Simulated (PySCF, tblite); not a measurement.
**C₇H₁₃B₂N: geometry, infrared bands and NMR shifts**

What infrared bands and NMR shifts should C₇H₁₃B₂N (`CCCB1C=CB(N)C=C1`) show?

Programs: tblite 0.8.0 and PySCF 2.14.0, with density-fitted response routines of our own. Each step states its level of theory. These are calculated values for one molecule in the gas phase, unless marked as measured. Atoms are numbered from 0 throughout.

### Step 1. The starting structure

23 atoms, charge 0, multiplicity 1; geometry from: force field or distance geometry start.

Bonds of the start (Å): C0–C1 1.52, C1–C2 1.51, C2–B3 1.58, B3–C4 1.59, C4–C5 1.33, C5–B6 1.58, B6–N7 1.54, B6–C8 1.57, C8–C9 1.34, C9–B3 1.55, C0–H10 1.11, C0–H11 1.12, C0–H12 1.14, C1–H13 1.12, C1–H14 1.09, C2–H15 1.13, C2–H16 1.13, C4–H17 1.10, C5–H18 1.10, N7–H19 1.05, N7–H20 1.04, C8–H21 1.10, C9–H22 1.09.

### Step 2. Relaxing the molecule with GFN2-xTB

The job: settings as JSON, then the geometry in Å.

```
{"job": {"kind": "relax", "xc": "GFN2-xTB", "basis": "xTB"}, "charge": 0, "multiplicity": 1}
C     -3.147500    -0.575000    -0.251300
C     -2.569800     0.779400    -0.619500
C     -1.417900     1.152900     0.286600
B     -0.209400     0.130900     0.232000
C      0.584000    -0.238100     1.557600
C      1.848000    -0.635100     1.520400
B      2.658200    -0.772900     0.168500
N      4.192400    -0.662600     0.202900
C      1.857800    -0.416800    -1.128700
C      0.580900    -0.017100    -1.093100
H     -2.465300    -1.124800     0.426100
H     -3.382900    -1.158000    -1.174700
H     -4.146200    -0.426700     0.284700
H     -3.395300     1.511700    -0.428800
H     -2.353700     0.842600    -1.689500
H     -1.750700     1.373000     1.341300
H     -1.027200     2.150600    -0.076200
H      0.068200    -0.160000     2.523300
H      2.409400    -0.882100     2.428400
H      4.615700    -0.780000    -0.749200
H      4.496300     0.228200     0.655800
H      2.410600    -0.508600    -2.074700
H      0.139800     0.215600    -2.058900
```

The run is started by

```
> OMP_NUM_THREADS=1 python probes_run.py task.json out
```

The driver reads the jobs from task.json and runs them one after another.

Log:

```text
step      E/eV     max force
  0    -732.10337    2.269
  1    -732.47488    1.594
  2    -732.68373    1.353
  3    -732.77494    1.014
  4    -732.88133    0.810
  5    -732.92289    0.747
  6    -732.98180    0.612
  7    -733.02665    0.611
  8    -733.07917    0.578
  9    -733.11736    0.399
 10    -733.14399    0.541
 11    -733.16789    0.554
 12    -733.19339    0.564
 13    -733.22654    0.577
 14    -733.26131    0.329
 15    -733.27696    0.287
 16    -733.29097    0.266
 17    -733.30018    0.193
 18    -733.30894    0.270
 19    -733.31509    0.150
 20    -733.32099    0.158
 21    -733.32454    0.144
 22    -733.32877    0.107
 23    -733.33131    0.106
 24    -733.33388    0.126
 25    -733.33700    0.152
 26    -733.34049    0.145
 27    -733.34377    0.141
 28    -733.34699    0.149
 29    -733.35093    0.148
 30    -733.35563    0.154
 31    -733.36032    0.151
 32    -733.36380    0.137
 33    -733.36650    0.107
 34    -733.36929    0.114
 35    -733.37241    0.123
 36    -733.37543    0.108
 37    -733.37830    0.128
 38    -733.38118    0.117
 39    -733.38431    0.133
 40    -733.38704    0.123
 41    -733.38961    0.127
 42    -733.39246    0.133
 43    -733.39737    0.158
 44    -733.40382    0.188
 45    -733.41131    0.174
 46    -733.41482    0.209
 47    -733.41960    0.160
 48    -733.42231    0.120
 49    -733.42744    0.102
 50    -733.42900    0.093
 51    -733.43093    0.061
 52    -733.43186    0.057
 53    -733.43274    0.053
 54    -733.43337    0.057
 55    -733.43392    0.061
 56    -733.43453    0.062
 57    -733.43538    0.064
 58    -733.43643    0.067
 59    -733.43735    0.066
 60    -733.43813    0.060
 61    -733.43890    0.073
 62    -733.43993    0.086
 63    -733.44102    0.078
 64    -733.44194    0.058
 65    -733.44247    0.046
 66    -733.44290    0.044
 67    -733.44330    0.047
 68    -733.44371    0.049
 69    -733.44402    0.040
 70    -733.44428    0.034
 71    -733.44447    0.026
 72    -733.44463    0.028
 73    -733.44477    0.027
 74    -733.44494    0.037
 75    -733.44518    0.044
 76    -733.44548    0.041
 77    -733.44580    0.033
 78    -733.44607    0.035
 79    -733.44630    0.034
 80    -733.44655    0.041
 81    -733.44682    0.040
 82    -733.44708    0.031
 83    -733.44729    0.028
 84    -733.44743    0.022
 85    -733.44754    0.019
 86    -733.44762    0.020
 87    -733.44770    0.019
 88    -733.44778    0.020
 89    -733.44789    0.022
 90    -733.44806    0.029
 91    -733.44832    0.033
 92    -733.44866    0.041
 93    -733.44909    0.048
 94    -733.44967    0.063
 95    -733.45045    0.077
 96    -733.45154    0.070
 97    -733.45257    0.069
 98    -733.45344    0.068
 99    -733.45401    0.059
100    -733.45457    0.046
101    -733.45505    0.042
102    -733.45557    0.047
103    -733.45596    0.047
104    -733.45645    0.053
105    -733.45694    0.051
106    -733.45739    0.044
107    -733.45768    0.044
108    -733.45795    0.044
109    -733.45829    0.040
110    -733.45870    0.069
111    -733.45915    0.060
112    -733.45947    0.044
113    -733.45969    0.036
114    -733.45998    0.041
115    -733.46042    0.049
116    -733.46099    0.058
117    -733.46162    0.046
118    -733.46222    0.066
119    -733.46279    0.058
120    -733.46336    0.052
121    -733.46394    0.041
122    -733.46428    0.041
123    -733.46453    0.042
124    -733.46471    0.038
125    -733.46497    0.033
126    -733.46537    0.041
127    -733.46584    0.044
128    -733.46621    0.044
129    -733.46648    0.040
130    -733.46679    0.048
131    -733.46723    0.051
132    -733.46783    0.052
133    -733.46839    0.053
134    -733.46889    0.049
135    -733.46936    0.048
136    -733.46984    0.040
137    -733.47008    0.053
138    -733.47031    0.036
139    -733.47046    0.028
140    -733.47073    0.026
141    -733.47089    0.024
142    -733.47113    0.026
143    -733.47133    0.028
144    -733.47156    0.028
145    -733.47178    0.023
146    -733.47193    0.021
147    -733.47202    0.021
148    -733.47209    0.024
149    -733.47219    0.020
150    -733.47231    0.019
151    -733.47242    0.019
152    -733.47250    0.018
153    -733.47258    0.021
154    -733.47265    0.022
155    -733.47274    0.021
156    -733.47283    0.021
157    -733.47293    0.026
158    -733.47304    0.022
159    -733.47318    0.024
160    -733.47332    0.030
161    -733.47348    0.033
162    -733.47363    0.031
163    -733.47375    0.022
164    -733.47382    0.028
165    -733.47388    0.015
166    -733.47393    0.015
167    -733.47400    0.014
168    -733.47404    0.015
169    -733.47410    0.017
170    -733.47414    0.012
171    -733.47416    0.009
```

The steps of the relaxation: (not every step is listed)

```csv
step,energy from step 0 (eV),largest force (eV/Å)
0,0.0000,2.2692
1,-0.3715,1.5944
2,-0.5804,1.3526
3,-0.6716,1.0137
4,-0.7780,0.8097
5,-0.8195,0.7466
6,-0.8784,0.6119
7,-0.9233,0.6114
8,-0.9758,0.5782
23,-1.2279,0.1056
38,-1.2778,0.1172
53,-1.3294,0.0535
68,-1.3403,0.0493
83,-1.3439,0.0281
98,-1.3501,0.0677
113,-1.3563,0.0363
128,-1.3628,0.0438
143,-1.3680,0.0282
158,-1.3697,0.0224
166,-1.3706,0.0152
167,-1.3706,0.0139
168,-1.3707,0.0151
169,-1.3707,0.0172
170,-1.3708,0.0121
171,-1.3708,0.0086
```

Close pairs (by a distance rule), those that changed most:

```
  bond  before (Å)  after (Å)  change (Å)
 B6–N7       1.539      1.387      -0.151
C0–H12       1.143      1.088      -0.055
N7–H19       1.049      1.007      -0.042
N7–H20       1.045      1.007      -0.038
C2–H16       1.131      1.097      -0.034
C2–H15       1.128      1.094      -0.034
 B3–C4       1.588      1.555      -0.033
C0–H11       1.117      1.088      -0.029
```

The end geometry stands in the next job.

### Step 3. Infrared spectrum with GFN2-xTB

The job: settings as JSON, then the geometry in Å.

```
{"job": {"kind": "ir", "xc": "GFN2-xTB", "basis": "xTB"}, "charge": 0, "multiplicity": 1}
C     -2.718272    -0.847644    -0.555035
C     -2.614687     0.672323    -0.584287
C     -1.623290     1.178940     0.467925
B     -0.116203     0.707422     0.318038
C      0.770797     0.569737     1.588213
C      1.967903    -0.036488     1.537207
B      2.542000    -0.543870     0.175072
N      3.755126    -1.214633     0.118022
C      1.723044    -0.247537    -1.122566
C      0.522763     0.351742    -1.053809
H     -1.748734    -1.291727    -0.769979
H     -3.437921    -1.204272    -1.289540
H     -3.035467    -1.186332     0.429239
H     -3.603706     1.102492    -0.401294
H     -2.296789     0.994317    -1.577555
H     -2.016635     0.930731     1.457980
H     -1.611733     2.274977     0.426863
H      0.399390     0.916374     2.550266
H      2.538601    -0.168202     2.454575
H      4.164356    -1.553144    -0.737082
H      4.317837    -1.416242     0.928156
H      2.126270    -0.515994    -2.097373
H     -0.009402     0.554013    -1.980020
```

Log:

```text
mode    cm-1     km/mol
  1      21.7      0.69
  2      28.8      1.60
  3      87.8      1.88
  4     140.5      2.31
  5     151.5      0.34
  6     219.3      0.60
  7     270.2      0.49
  8     273.4      0.75
  9     301.2      0.29
 10     345.7      1.52
 11     357.9      0.89
 12     448.4      2.38
 13     485.7      0.29
 14     535.7      0.22
 15     547.5      0.40
 16     609.5     69.77
 17     612.2    123.86
 18     691.9      2.00
 19     696.2      1.26
 20     720.9      5.09
 21     806.4    105.93
 22     807.7     42.24
 23     821.9     12.00
 24     844.9     31.75
 25     933.9     11.72
 26     984.0      0.23
 27     994.2      0.14
 28    1009.9     20.89
 29    1048.4     14.15
 30    1066.5     85.47
 31    1119.6     58.22
 32    1133.4     35.42
 33    1164.4      4.82
 34    1192.2      3.67
 35    1197.1     50.97
 36    1238.5     79.09
 37    1254.0     23.87
 38    1329.8     24.87
 39    1334.9      5.84
 40    1343.6      7.66
 41    1351.0      0.22
 42    1397.4    214.80
 43    1413.4      1.27
 44    1465.6      5.76
 45    1502.2      2.42
 46    1504.3      0.42
 47    1509.5      0.50
 48    1534.5    122.03
 49    1589.7     41.24
 50    1620.0      5.51
 51    2917.2     42.93
 52    2945.7     57.61
 53    2960.0     50.94
 54    2966.2     39.10
 55    2968.4    125.59
 56    2982.7     19.63
 57    2989.9    224.97
 58    2997.1     89.41
 59    3023.2     74.75
 60    3027.5     66.83
 61    3034.6     29.01
 62    3472.9      2.92
 63    3510.5      0.97
```

Which atoms move in the most intense modes:

| cm⁻¹ | km/mol | atoms |
| --- | --- | --- |
| 612 | 123.9 | H20 25 %, H19 23 %, N7 19 % |
| 806 | 105.9 | H18 11 %, H21 10 % |
| 1066 | 85.5 | B3 46 % |
| 1397 | 214.8 | B6 36 % |
| 1534 | 122.0 | H20 38 %, H19 38 %, N7 19 % |
| 2968 | 125.6 | H21 58 %, H18 15 %, H22 12 % |
| 2990 | 225.0 | H17 61 %, H18 26 % |
| 2997 | 89.4 | H22 72 %, H21 14 % |

### Step 4. Shielding tensors: PBE0/pcSseg-1

Settings changed since step 3:

```diff
@@ -1,2 +1,2 @@
-{"job": {"kind": "ir", "xc": "GFN2-xTB", "basis": "xTB"}, "charge": 0, "multiplicity": 1}
+{"job": {"kind": "nmr", "xc": "PBE0", "basis": "pcSseg-1"}, "charge": 0, "multiplicity": 1}
 C     -2.718272    -0.847644    -0.555035
```

Method: GIAO PBE0/pcSseg-1 NMR shielding, non-relativistic, gas phase.

Log:

```text
coarse grid: 18896 points
cycle   1  E = -378.3975355830  dE =  1.180e+00  |g| = 5.803e-01  |ddm| = 4.254e+00
cycle   2  E = -378.3919591144  dE =  5.576e-03  |g| = 6.171e-01  |ddm| = 1.175e+00
cycle   3  E = -378.4916886423  dE = -9.973e-02  |g| = 5.790e-02  |ddm| = 6.475e-01
cycle   4  E = -378.4918844932  dE = -1.959e-04  |g| = 4.967e-02  |ddm| = 8.898e-02
cycle   5  E = -378.4925447904  dE = -6.603e-04  |g| = 1.104e-02  |ddm| = 4.997e-02
cycle   6  E = -378.4925761793  dE = -3.139e-05  |g| = 2.855e-03  |ddm| = 1.122e-02
cycle   7  E = -378.4925780915  dE = -1.912e-06  |g| = 5.973e-04  |ddm| = 2.662e-03
final grid: 181704 points
cycle   8  E = -378.5448637374  dE = -5.837e-05  |g| = 1.060e-02  |ddm| = 4.545e-02
cycle   9  E = -378.5448585492  dE =  5.188e-06  |g| = 1.172e-02  |ddm| = 1.907e-02
cycle  10  E = -378.5448924706  dE = -3.392e-05  |g| = 7.924e-04  |ddm| = 9.676e-03
cycle  11  E = -378.5448925994  dE = -1.288e-07  |g| = 3.446e-04  |ddm| = 8.714e-04
cycle  12  E = -378.5448926260  dE = -2.660e-08  |g| = 9.177e-05  |ddm| = 3.320e-04
cycle  13  E = -378.5448926277  dE = -1.701e-09  |g| = 4.333e-05  |ddm| = 1.106e-04
cycle  14  E = -378.5448926281  dE = -4.729e-10  |g| = 1.267e-05  |ddm| = 4.515e-05
converged SCF energy = -378.5448926281

GIAO shielding tensors (ppm)
atom      isotropic    diamagn.    paramagn.     s11        s22        s33       span
  0 C      167.194     249.010     -81.816    153.420    161.619    186.543     33.123
  1 C      163.947     247.180     -83.233    158.709    162.738    170.394     11.685
  2 C      152.654     253.394    -100.740    131.958    154.525    171.479     39.520
  3 B       36.445     189.389    -152.944    -30.830     21.195    118.969    149.799
  4 C       23.092     258.406    -235.314   -103.228      9.309    163.196    266.423
  5 C       25.970     257.774    -231.804    -98.610     12.631    163.889    262.499
  6 B       71.891     194.722    -122.831     35.584     61.139    118.950     83.366
  7 N      155.641     314.258    -158.617     70.449    191.172    205.301    134.852
  8 C       24.401     257.733    -233.332   -102.069     10.414    164.857    266.926
  9 C       28.601     258.465    -229.864   -101.483      9.618    177.669    279.152
 10 H       30.882      32.804      -1.922     26.032     30.979     35.636      9.604
 11 H       30.647      28.653       1.995     26.342     27.468     38.132     11.790
 12 H       31.044      30.860       0.184     27.496     29.149     36.487      8.991
 13 H       30.046      28.873       1.173     25.192     28.460     36.487     11.295
 14 H       29.660      31.848      -2.188     26.565     27.584     34.830      8.265
 15 H       30.047      33.353      -3.306     26.113     29.510     34.517      8.404
 16 H       30.302      30.990      -0.688     25.568     29.009     36.330     10.761
 17 H       24.180      32.585      -8.404     19.629     24.127     28.784      9.155
 18 H       24.560      31.282      -6.722     20.896     24.454     28.331      7.435
 19 H       27.601      29.186      -1.585     22.670     25.840     34.294     11.624
 20 H       27.600      28.527      -0.927     22.678     25.755     34.366     11.687
 21 H       24.444      32.570      -8.127     20.494     24.305     28.532      8.038
 22 H       23.865      33.980     -10.114     18.560     23.318     29.718     11.158
```

It took 1.9 min on 1 thread of Arm Neoverse N1, shared host; peak memory 1.1 GiB.

The references, computed at this level on geometries of the same kind, shield at (ppm): ¹H TMS 31.72, ¹³C TMS 186.9, ¹⁵N NH3 267.7, ¹¹B BF3·OEt2 100.1. Their shielding less the atom's gives the shift. The references are single molecules in the gas phase, so shifts against H2O, NH3, PH3, H3PO4 or CFCl3 are not on the usual liquid scales and can be off by tens of ppm. Atoms listed in one row are averaged.

```csv
atoms,environment,σ (ppm),δ (ppm),δ scaled to CDCl3
"C5, C8",alkene CH,25.2,161.7,155.9
"C4, C9",alkene CH,25.8,161.1,155.3
C2,sp3 CH2 bonded to B,152.7,34.3,31.5
C1,sp3 CH2,163.9,23.0,20.5
C0,methyl carbon,167.2,19.7,17.3
"H17, H22",hydrogen on an alkene CH,24.02,7.69,7.36
"H18, H21",hydrogen on an alkene CH,24.50,7.22,6.91
"H19, H20",hydrogen on a nitrogen bonded to B,27.60,4.12,–
"H13, H14",hydrogen on an sp3 CH2,29.85,1.86,1.86
"H15, H16",hydrogen on an sp3 CH2 bonded to B,30.17,1.54,1.56
"H10, H11, H12",hydrogen on a methyl carbon,30.86,0.86,0.92
B3,"boron bonded to 3 C, in a 6-membered ring",36.4,63.6,–
B6,"boron bonded to 2 C, N, in a 6-membered ring",71.9,28.2,–
N7,"nitrogen bonded to B, 2 H",155.6,112.1,–
```

The scaled column applies a straight-line fit of computed shieldings to shifts measured in CDCl3 (root-mean-square error 0.16 ppm for H, 1.9 ppm for C).

The run also stored atomic charges by several schemes (e):

| atoms | Mulliken | IAO | Hirshfeld | ESP fit |
| --- | --- | --- | --- | --- |
| C0 | -0.29 | -0.41 | -0.12 | -0.38 |
| C1 | -0.26 | -0.24 | -0.07 | 0.30 |
| C2 | -0.45 | -0.40 | -0.14 | -0.50 |
| B3 | 0.59 | 0.24 | 0.17 | 0.63 |
| C4, C9 | -0.34 | -0.24 | -0.11 | -0.46 |
| C5, C8 | -0.29 | -0.22 | -0.10 | -0.19 |
| B6 | 0.53 | 0.22 | 0.14 | 0.46 |
| N7 | -0.41 | -0.50 | -0.22 | -0.92 |

Mayer bond orders: C0–C1 1.06, C1–C2 1.06, C2–B3 0.99, B3–C4 0.97, C4–C5 1.88, C5–B6 0.94, B6–N7 1.36, B6–C8 0.93, C8–C9 1.88, C9–B3 0.98.

Ring of atoms B3, C4, C5, B6, C8, C9: NICS(0) 6.9, NICS(1) 0.8, NICS(1)zz 8.2 ppm (means of both faces).

### Step 5. What came out

```
                                                               quantity                                   value
                              strongest single infrared mode (GFN2-xTB)                   2990 cm⁻¹, 225 km/mol
                                           zero-point energy (GFN2-xTB)                          119.9 kcal/mol
¹³C shifts against TMS (PBE0/pcSseg-1, means over atoms taken as alike)      161.7, 161.1, 34.3, 23.0, 19.7 ppm
 ¹H shifts against TMS (PBE0/pcSseg-1, means over atoms taken as alike)  7.69, 7.22, 4.12, 1.86, 1.54, 0.86 ppm
                            ¹¹B shifts against BF3·OEt2 (PBE0/pcSseg-1)                          63.6, 28.2 ppm
                                 ¹⁵N shifts against NH3 (PBE0/pcSseg-1)                               112.1 ppm
```

**Reading.** Relaxing lowered the energy by 1.371 eV in 171 steps; the close pair that moved most is B6–N7, from 1.539 to 1.387 Å. No mode is imaginary among the 63: a minimum at this level. The strongest single mode, at 2990 cm⁻¹, moves mainly H17. GFN2-xTB is a fitted tight-binding method: band positions and strengths are rough. Its intensities can rank the bands wrongly.
